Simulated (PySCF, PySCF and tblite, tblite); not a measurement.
# C6H12O2: conformers and averaged spectra, part 2 of 3

PySCF and tblite. Atoms count from 0.

### Step 9. Shieldings, conformer 2: PBE0/pcSseg-1

Job settings and geometry (Å):

```
{"job": {"xc": "PBE0", "basis": "pcSseg-1", "kind": "nmr", "pop": false}, "charge": 0, "multiplicity": 1}
C      2.289838     0.505167     0.878932
O      1.231088    -0.349506     0.583178
C      0.548355    -0.070862    -0.619612
C     -0.302811    -1.293519    -0.934888
C     -1.434684    -1.425405     0.073673
O     -2.225700    -0.264209     0.117991
C     -1.486366     0.868756     0.492998
C     -0.361208     1.153466    -0.490848
H      3.034220     0.536872     0.058289
H      2.785569     0.122195     1.782308
H      1.966114     1.544054     1.082272
H      1.289068     0.094277    -1.428931
H      0.331104    -2.193902    -0.921037
H     -0.724344    -1.186877    -1.947444
H     -1.008344    -1.638768     1.073996
H     -2.105145    -2.255765    -0.193364
H     -1.059308     0.730159     1.507007
H     -2.194032     1.710112     0.537936
H      0.209644     2.041601    -0.174653
H     -0.788204     1.382834    -1.480836
```

The program printed:

```text
coarse grid: 16128 points
cycle   1  E = -385.6266637464  dE =  1.057e+00  |g| = 7.283e-01  |ddm| = 3.800e+00
cycle   2  E = -385.5288639940  dE =  9.780e-02  |g| = 1.046e+00  |ddm| = 1.641e+00
cycle   3  E = -385.7266361519  dE = -1.978e-01  |g| = 9.001e-02  |ddm| = 1.083e+00
cycle   4  E = -385.7279203049  dE = -1.284e-03  |g| = 3.666e-02  |ddm| = 7.985e-02
cycle   5  E = -385.7282210922  dE = -3.008e-04  |g| = 7.288e-03  |ddm| = 3.254e-02
cycle   6  E = -385.7282313642  dE = -1.027e-05  |g| = 1.780e-03  |ddm| = 7.421e-03
cycle   7  E = -385.7282320429  dE = -6.787e-07  |g| = 3.685e-04  |ddm| = 1.801e-03
final grid: 154128 points
cycle   8  E = -385.7989632055  dE = -4.373e-05  |g| = 1.444e-02  |ddm| = 3.644e-02
cycle   9  E = -385.7989228142  dE =  4.039e-05  |g| = 2.096e-02  |ddm| = 2.302e-02
cycle  10  E = -385.7990025439  dE = -7.973e-05  |g| = 1.390e-03  |ddm| = 1.428e-02
cycle  11  E = -385.7990029713  dE = -4.274e-07  |g| = 2.330e-04  |ddm| = 1.541e-03
cycle  12  E = -385.7990029823  dE = -1.096e-08  |g| = 5.839e-05  |ddm| = 2.789e-04
cycle  13  E = -385.7990029829  dE = -5.882e-10  |g| = 2.369e-05  |ddm| = 7.029e-05
converged SCF energy = -385.7990029829

GIAO shielding tensors (ppm)
atom      isotropic    diamagn.    paramagn.     s11        s22        s33       span
  0 C      128.646     243.080    -114.434     93.684    109.640    182.613     88.929
  1 O      306.380     398.988     -92.608    280.471    301.641    337.029     56.559
  2 C      110.805     246.021    -135.216     84.300     90.546    157.568     73.268
  3 C      149.061     248.312     -99.251    137.584    151.036    158.563     20.979
  4 C      120.476     244.422    -123.946     94.340    100.430    166.659     72.319
  5 O      290.290     394.528    -104.238    235.878    301.986    333.006     97.128
  6 C      121.504     244.869    -123.366     94.888    100.866    168.757     73.869
  7 C      157.030     250.346     -93.316    142.067    156.067    172.955     30.888
  8 H       28.477      28.614      -0.137     24.482     25.773     35.176     10.694
  9 H       27.591      28.138      -0.547     23.513     25.017     34.244     10.731
 10 H       27.944      29.859      -1.915     23.393     26.339     34.102     10.709
 11 H       28.092      32.539      -4.448     25.206     26.761     32.307      7.100
 12 H       29.982      30.460      -0.478     26.129     28.142     35.676      9.547
 13 H       29.673      30.357      -0.683     26.481     27.287     35.251      8.770
 14 H       27.557      29.701      -2.145     23.495     27.367     31.809      8.314
 15 H       27.769      27.836      -0.067     23.063     26.617     33.627     10.564
 16 H       27.663      30.199      -2.535     23.253     27.972     31.765      8.512
 17 H       27.783      28.451      -0.668     22.910     26.844     33.594     10.684
 18 H       29.628      31.985      -2.356     25.000     29.258     34.627      9.626
 19 H       30.021      31.307      -1.286     26.822     27.441     35.800      8.978
```

Run time: 27 s. Hardware: 1 thread of Arm Neoverse V1, shared host; peak memory 1.1 GiB.

In short: HOMO -7.00 eV, LUMO 1.30 eV; dipole 2.11 D.

### Step 10. Single-point energy, conformer 2: PBE0/def2-TZVP

Changed since step 9:

```diff
@@ -1,2 +1,2 @@
-{"job": {"xc": "PBE0", "basis": "pcSseg-1", "kind": "nmr", "pop": false}, "charge": 0, "multiplicity": 1}
+{"job": {"xc": "PBE0", "basis": "def2-TZVP", "kind": "sp"}, "charge": 0, "multiplicity": 1}
 C      2.289838     0.505167     0.878932
```

The program printed:

```text
coarse grid: 16128 points
cycle   1  E = -385.8911798775  dE =  1.044e+00  |g| = 7.552e-01  |ddm| = 3.141e+00
cycle   2  E = -385.7641555952  dE =  1.270e-01  |g| = 1.135e+00  |ddm| = 2.292e+00
cycle   3  E = -385.9979847872  dE = -2.338e-01  |g| = 9.828e-02  |ddm| = 1.662e+00
cycle   4  E = -385.9994789021  dE = -1.494e-03  |g| = 4.184e-02  |ddm| = 8.738e-02
cycle   5  E = -385.9998574653  dE = -3.786e-04  |g| = 8.940e-03  |ddm| = 3.612e-02
cycle   6  E = -385.9998730490  dE = -1.558e-05  |g| = 2.116e-03  |ddm| = 1.110e-02
cycle   7  E = -385.9998739998  dE = -9.508e-07  |g| = 5.740e-04  |ddm| = 2.581e-03
final grid: 154128 points
cycle   8  E = -385.9873624833  dE = -1.109e-04  |g| = 1.405e-02  |ddm| = 1.510e-01
cycle   9  E = -385.9873244312  dE =  3.805e-05  |g| = 2.034e-02  |ddm| = 2.470e-02
cycle  10  E = -385.9873987017  dE = -7.427e-05  |g| = 1.586e-03  |ddm| = 1.362e-02
cycle  11  E = -385.9873992041  dE = -5.024e-07  |g| = 3.814e-04  |ddm| = 2.168e-03
cycle  12  E = -385.9873992357  dE = -3.155e-08  |g| = 9.814e-05  |ddm| = 6.785e-04
cycle  13  E = -385.9873992375  dE = -1.824e-09  |g| = 3.153e-05  |ddm| = 1.339e-04
cycle  14  E = -385.9873992377  dE = -2.169e-10  |g| = 5.828e-06  |ddm| = 3.929e-05
converged SCF energy = -385.9873992377
```

It took 31 s on 1 thread of Arm Neoverse V1, shared host; peak memory 1.2 GiB.

Key values: HOMO -7.02 eV, LUMO 1.09 eV; dipole 1.92 D.

### Step 11. Shieldings, conformer 3: PBE0/pcSseg-1

Job settings and geometry (Å):

```
{"job": {"xc": "PBE0", "basis": "pcSseg-1", "kind": "nmr", "pop": false}, "charge": 0, "multiplicity": 1}
C      2.582508    -0.059056     0.297842
O      1.797684     0.008876    -0.854615
C      0.401345     0.023095    -0.689867
C     -0.169303    -1.237622    -0.046275
C     -1.687958    -1.137999     0.019268
O     -2.105368     0.008557     0.711209
C     -1.652103     1.190932     0.107765
C     -0.131074     1.248773     0.047741
H      3.631907    -0.053810    -0.028694
H      2.414071    -0.983356     0.881985
H      2.433783     0.803717     0.974285
H      0.017790     0.068167    -1.725398
H      0.215353    -1.349882     0.980593
H      0.136546    -2.128241    -0.618682
H     -2.118089    -2.002501     0.546135
H     -2.106192    -1.135601    -1.010368
H     -2.056012     2.025574     0.699465
H     -2.069202     1.279354    -0.918537
H      0.256341     1.271680     1.079619
H      0.202826     2.170023    -0.456508
```

The program printed:

```text
coarse grid: 16128 points
cycle   1  E = -385.6256429218  dE =  1.058e+00  |g| = 7.235e-01  |ddm| = 3.806e+00
cycle   2  E = -385.5373957285  dE =  8.825e-02  |g| = 1.022e+00  |ddm| = 1.609e+00
cycle   3  E = -385.7232798061  dE = -1.859e-01  |g| = 9.690e-02  |ddm| = 1.044e+00
cycle   4  E = -385.7248249290  dE = -1.545e-03  |g| = 3.863e-02  |ddm| = 8.610e-02
cycle   5  E = -385.7251642174  dE = -3.393e-04  |g| = 7.254e-03  |ddm| = 3.458e-02
cycle   6  E = -385.7251744850  dE = -1.027e-05  |g| = 1.520e-03  |ddm| = 7.546e-03
cycle   7  E = -385.7251749578  dE = -4.728e-07  |g| = 4.184e-04  |ddm| = 1.455e-03
final grid: 154128 points
cycle   8  E = -385.7954051934  dE = -3.827e-05  |g| = 1.527e-02  |ddm| = 3.147e-02
cycle   9  E = -385.7953540703  dE =  5.112e-05  |g| = 2.284e-02  |ddm| = 2.453e-02
cycle  10  E = -385.7954488786  dE = -9.481e-05  |g| = 1.363e-03  |ddm| = 1.567e-02
cycle  11  E = -385.7954492939  dE = -4.153e-07  |g| = 2.081e-04  |ddm| = 1.501e-03
cycle  12  E = -385.7954493028  dE = -8.882e-09  |g| = 4.565e-05  |ddm| = 2.244e-04
cycle  13  E = -385.7954493031  dE = -3.705e-10  |g| = 1.878e-05  |ddm| = 6.193e-05
converged SCF energy = -385.7954493031

GIAO shielding tensors (ppm)
atom      isotropic    diamagn.    paramagn.     s11        s22        s33       span
  0 C      136.083     244.700    -108.617    110.699    116.297    181.253     70.554
  1 O      301.412     394.865     -93.453    242.935    297.803    363.497    120.562
  2 C      110.186     244.502    -134.316     84.027     90.990    155.542     71.514
  3 C      153.987     251.144     -97.157    140.594    153.715    167.653     27.059
  4 C      116.106     244.640    -128.535     89.178     97.661    161.477     72.299
  5 O      285.423     395.249    -109.826    228.812    295.477    331.981    103.168
  6 C      116.113     244.669    -128.555     89.168     97.657    161.515     72.347
  7 C      154.075     251.078     -97.003    140.464    153.864    167.898     27.434
  8 H       27.949      27.669       0.280     23.814     25.517     34.515     10.700
  9 H       28.187      29.768      -1.580     23.564     26.809     34.188     10.624
 10 H       28.190      29.793      -1.604     23.567     26.818     34.184     10.617
 11 H       27.918      32.018      -4.100     23.756     29.001     30.996      7.240
 12 H       29.434      32.239      -2.805     25.144     29.617     33.540      8.396
 13 H       30.137      31.214      -1.077     26.034     27.997     36.380     10.346
 14 H       27.343      28.122      -0.779     22.577     26.367     33.085     10.508
 15 H       28.112      29.440      -1.328     23.205     27.635     33.496     10.292
 16 H       27.344      28.116      -0.772     22.579     26.366     33.088     10.509
 17 H       28.112      29.437      -1.325     23.200     27.641     33.495     10.295
 18 H       29.422      32.203      -2.781     25.124     29.605     33.536      8.412
 19 H       30.145      31.189      -1.044     26.039     27.995     36.400     10.361
```

Wall time 27 s (1 thread of Arm Neoverse V1, shared host); peak memory 1.1 GiB.

This run: HOMO -7.27 eV, LUMO 1.52 eV; dipole 0.41 D.

### Step 12. Single-point energy, conformer 3: PBE0/def2-TZVP

Changed since step 11:

```diff
@@ -1,2 +1,2 @@
-{"job": {"xc": "PBE0", "basis": "pcSseg-1", "kind": "nmr", "pop": false}, "charge": 0, "multiplicity": 1}
+{"job": {"xc": "PBE0", "basis": "def2-TZVP", "kind": "sp"}, "charge": 0, "multiplicity": 1}
 C      2.582508    -0.059056     0.297842
```

The program printed:

```text
coarse grid: 16128 points
cycle   1  E = -385.8915269450  dE =  1.044e+00  |g| = 7.488e-01  |ddm| = 3.184e+00
cycle   2  E = -385.7773813852  dE =  1.141e-01  |g| = 1.105e+00  |ddm| = 2.927e+00
cycle   3  E = -385.9954579040  dE = -2.181e-01  |g| = 1.054e-01  |ddm| = 2.186e+00
cycle   4  E = -385.9972164842  dE = -1.759e-03  |g| = 4.433e-02  |ddm| = 9.946e-02
cycle   5  E = -385.9976477907  dE = -4.313e-04  |g| = 9.409e-03  |ddm| = 4.485e-02
cycle   6  E = -385.9976650459  dE = -1.726e-05  |g| = 2.083e-03  |ddm| = 1.659e-02
cycle   7  E = -385.9976659062  dE = -8.603e-07  |g| = 6.120e-04  |ddm| = 2.464e-03
final grid: 154128 points
cycle   8  E = -385.9849684087  dE = -1.047e-04  |g| = 1.480e-02  |ddm| = 1.311e-01
cycle   9  E = -385.9849198877  dE =  4.852e-05  |g| = 2.217e-02  |ddm| = 2.485e-02
cycle  10  E = -385.9850085045  dE = -8.862e-05  |g| = 1.580e-03  |ddm| = 1.683e-02
cycle  11  E = -385.9850090119  dE = -5.075e-07  |g| = 3.608e-04  |ddm| = 2.791e-03
cycle  12  E = -385.9850090405  dE = -2.853e-08  |g| = 8.107e-05  |ddm| = 7.019e-04
cycle  13  E = -385.9850090417  dE = -1.289e-09  |g| = 2.435e-05  |ddm| = 1.522e-04
cycle  14  E = -385.9850090419  dE = -1.321e-10  |g| = 5.352e-06  |ddm| = 2.797e-05
converged SCF energy = -385.9850090419
```

It took 30 s on 1 thread of Arm Neoverse V1, shared host; peak memory 1.2 GiB.

Key values: HOMO -7.28 eV, LUMO 1.29 eV; dipole 0.32 D.

### Step 13. Couplings, conformer 1: B3LYP/pcSseg-1+pcJ-1

Job settings and geometry (Å):

```
{"job": {"xc": "B3LYP", "basis": {"default": "pcSseg-1", "H": "pcJ-1"}, "nuclei": ["H", "F", "P", "Si", "B"], "kind": "j"}, "charge": 0, "multiplicity": 1}
C      2.726703    -0.285338    -0.262275
O      1.642203     0.563804    -0.472300
C      0.482718     0.239335     0.246752
C     -0.459283     1.428250     0.174388
C     -1.785189     1.103496     0.844046
O     -2.382230    -0.039698     0.292067
C     -1.572920    -1.176590     0.420824
C     -0.231647    -1.003936    -0.278652
H      2.560021    -1.306111    -0.656016
H      2.979346    -0.373372     0.813466
H      3.591955     0.143416    -0.787074
H      0.749178     0.062649     1.313756
H     -0.629287     1.668923    -0.887752
H      0.009930     2.308367     0.641636
H     -2.501191     1.929061     0.719302
H     -1.630579     0.962130     1.935580
H     -2.134285    -2.018897    -0.009714
H     -1.406061    -1.406645     1.495618
H     -0.392379    -0.877427    -1.362189
H      0.377850    -1.910739    -0.134441
```

The program printed:

```text
coarse grid: 16128 points
cycle   1  E = -386.0523315609  dE =  9.949e-01  |g| = 8.259e-01  |ddm| = 3.409e+00
cycle   2  E = -385.8715335795  dE =  1.808e-01  |g| = 1.294e+00  |ddm| = 2.160e+00
cycle   3  E = -386.1780857327  dE = -3.066e-01  |g| = 1.223e-01  |ddm| = 1.522e+00
cycle   4  E = -386.1805113121  dE = -2.426e-03  |g| = 5.120e-02  |ddm| = 1.121e-01
cycle   5  E = -386.1811119212  dE = -6.006e-04  |g| = 9.717e-03  |ddm| = 4.602e-02
cycle   6  E = -386.1811303183  dE = -1.840e-05  |g| = 2.534e-03  |ddm| = 1.074e-02
cycle   7  E = -386.1811316987  dE = -1.380e-06  |g| = 5.198e-04  |ddm| = 2.205e-03
final grid: 154128 points
cycle   8  E = -386.2693660709  dE = -6.383e-05  |g| = 8.057e-03  |ddm| = 2.955e-02
cycle   9  E = -386.2693528878  dE =  1.318e-05  |g| = 1.159e-02  |ddm| = 1.322e-02
cycle  10  E = -386.2693797085  dE = -2.682e-05  |g| = 1.247e-03  |ddm| = 8.250e-03
cycle  11  E = -386.2693800061  dE = -2.977e-07  |g| = 2.867e-04  |ddm| = 1.471e-03
cycle  12  E = -386.2693800226  dE = -1.653e-08  |g| = 6.080e-05  |ddm| = 3.138e-04
cycle  13  E = -386.2693800233  dE = -6.643e-10  |g| = 2.156e-05  |ddm| = 7.210e-05
converged SCF energy = -386.2693800233

Indirect spin-spin couplings (Hz)
  i      j    bonds     total        FC       PSO       DSO        SD
  8 H    9 H    2     -8.908    -8.741     1.972    -2.139         -
  8 H   10 H    2    -12.534   -12.318     2.109    -2.324         -
  8 H   11 H    4      0.418     0.537     0.274    -0.393         -
  8 H   12 H    5     -0.179    -0.010     0.730    -0.899         -
  8 H   13 H    5     -0.170     0.048     1.120    -1.338         -
  8 H   14 H    6     -0.191    -0.028     0.878    -1.042         -
  9 H   10 H    2    -13.041   -12.801     2.129    -2.369         -
  9 H   11 H    4      0.404     0.076    -1.796     2.124         -
  9 H   18 H    5     -0.228    -0.027     1.023    -1.224         -
 10 H   11 H    4     -0.632    -0.344     1.318    -1.605         -
 10 H   12 H    5     -0.181    -0.035     0.699    -0.844         -
 10 H   17 H    6     -0.152    -0.003     0.789    -0.938         -
 10 H   19 H    5     -0.266    -0.101     0.786    -0.951         -
 11 H   12 H    3     11.722    12.093     2.100    -2.471         -
 11 H   13 H    3      5.165     5.119    -0.240     0.286         -
 11 H   14 H    4     -0.643    -0.424     1.171    -1.390         -
 11 H   16 H    4     -0.777    -0.564     1.169    -1.382         -
 11 H   18 H    3     11.159    11.515     2.075    -2.432         -
 11 H   19 H    3      4.924     4.878    -0.267     0.314         -
 12 H   13 H    2    -14.336   -14.407     1.704    -1.632         -
 12 H   14 H    3      5.542     5.561    -0.022     0.003         -
 12 H   15 H    3     13.691    14.076     2.150    -2.534         -
 12 H   17 H    5     -0.334    -0.059     1.328    -1.602         -
 12 H   19 H    4     -0.622    -0.397     1.282    -1.506         -
 13 H   14 H    3      1.975     2.031     0.246    -0.302         -
 13 H   15 H    3      2.332     2.311    -0.020     0.041         -
 13 H   16 H    5      0.254     0.548     1.551    -1.844         -
 13 H   17 H    5     -0.236    -0.048     0.865    -1.053         -
 13 H   18 H    4     -0.611    -0.393     1.303    -1.520         -
 13 H   19 H    4      2.036     2.292     1.528    -1.784         -
 14 H   15 H    2    -13.233   -13.137     1.656    -1.752         -
 14 H   16 H    4      0.626     0.920     1.736    -2.030         -
 14 H   17 H    4     -0.722    -0.411     1.435    -1.746         -
 14 H   19 H    5      0.285     0.577     1.531    -1.824         -
 15 H   16 H    4     -0.725    -0.416     1.433    -1.742         -
 15 H   17 H    4      0.293     0.044    -1.565     1.814         -
 15 H   18 H    5     -0.326    -0.054     1.323    -1.595         -
 15 H   19 H    5     -0.232    -0.046     0.844    -1.029         -
 16 H   17 H    2    -13.352   -13.262     1.645    -1.735         -
 16 H   18 H    3      5.442     5.466    -0.036     0.012         -
 16 H   19 H    3      2.151     2.187     0.153    -0.190         -
 17 H   18 H    3     13.519    13.900     2.132    -2.514         -
 17 H   19 H    3      2.392     2.353    -0.094     0.133         -
 18 H   19 H    2    -13.562   -13.653     1.667    -1.576         -
```

Run time: 57 s. Hardware: 1 thread of Arm Neoverse V1, shared host; peak memory 1.1 GiB.

Key values: HOMO -7.03 eV, LUMO 1.06 eV; dipole 1.85 D.

(Continued in part 3 of 3.)
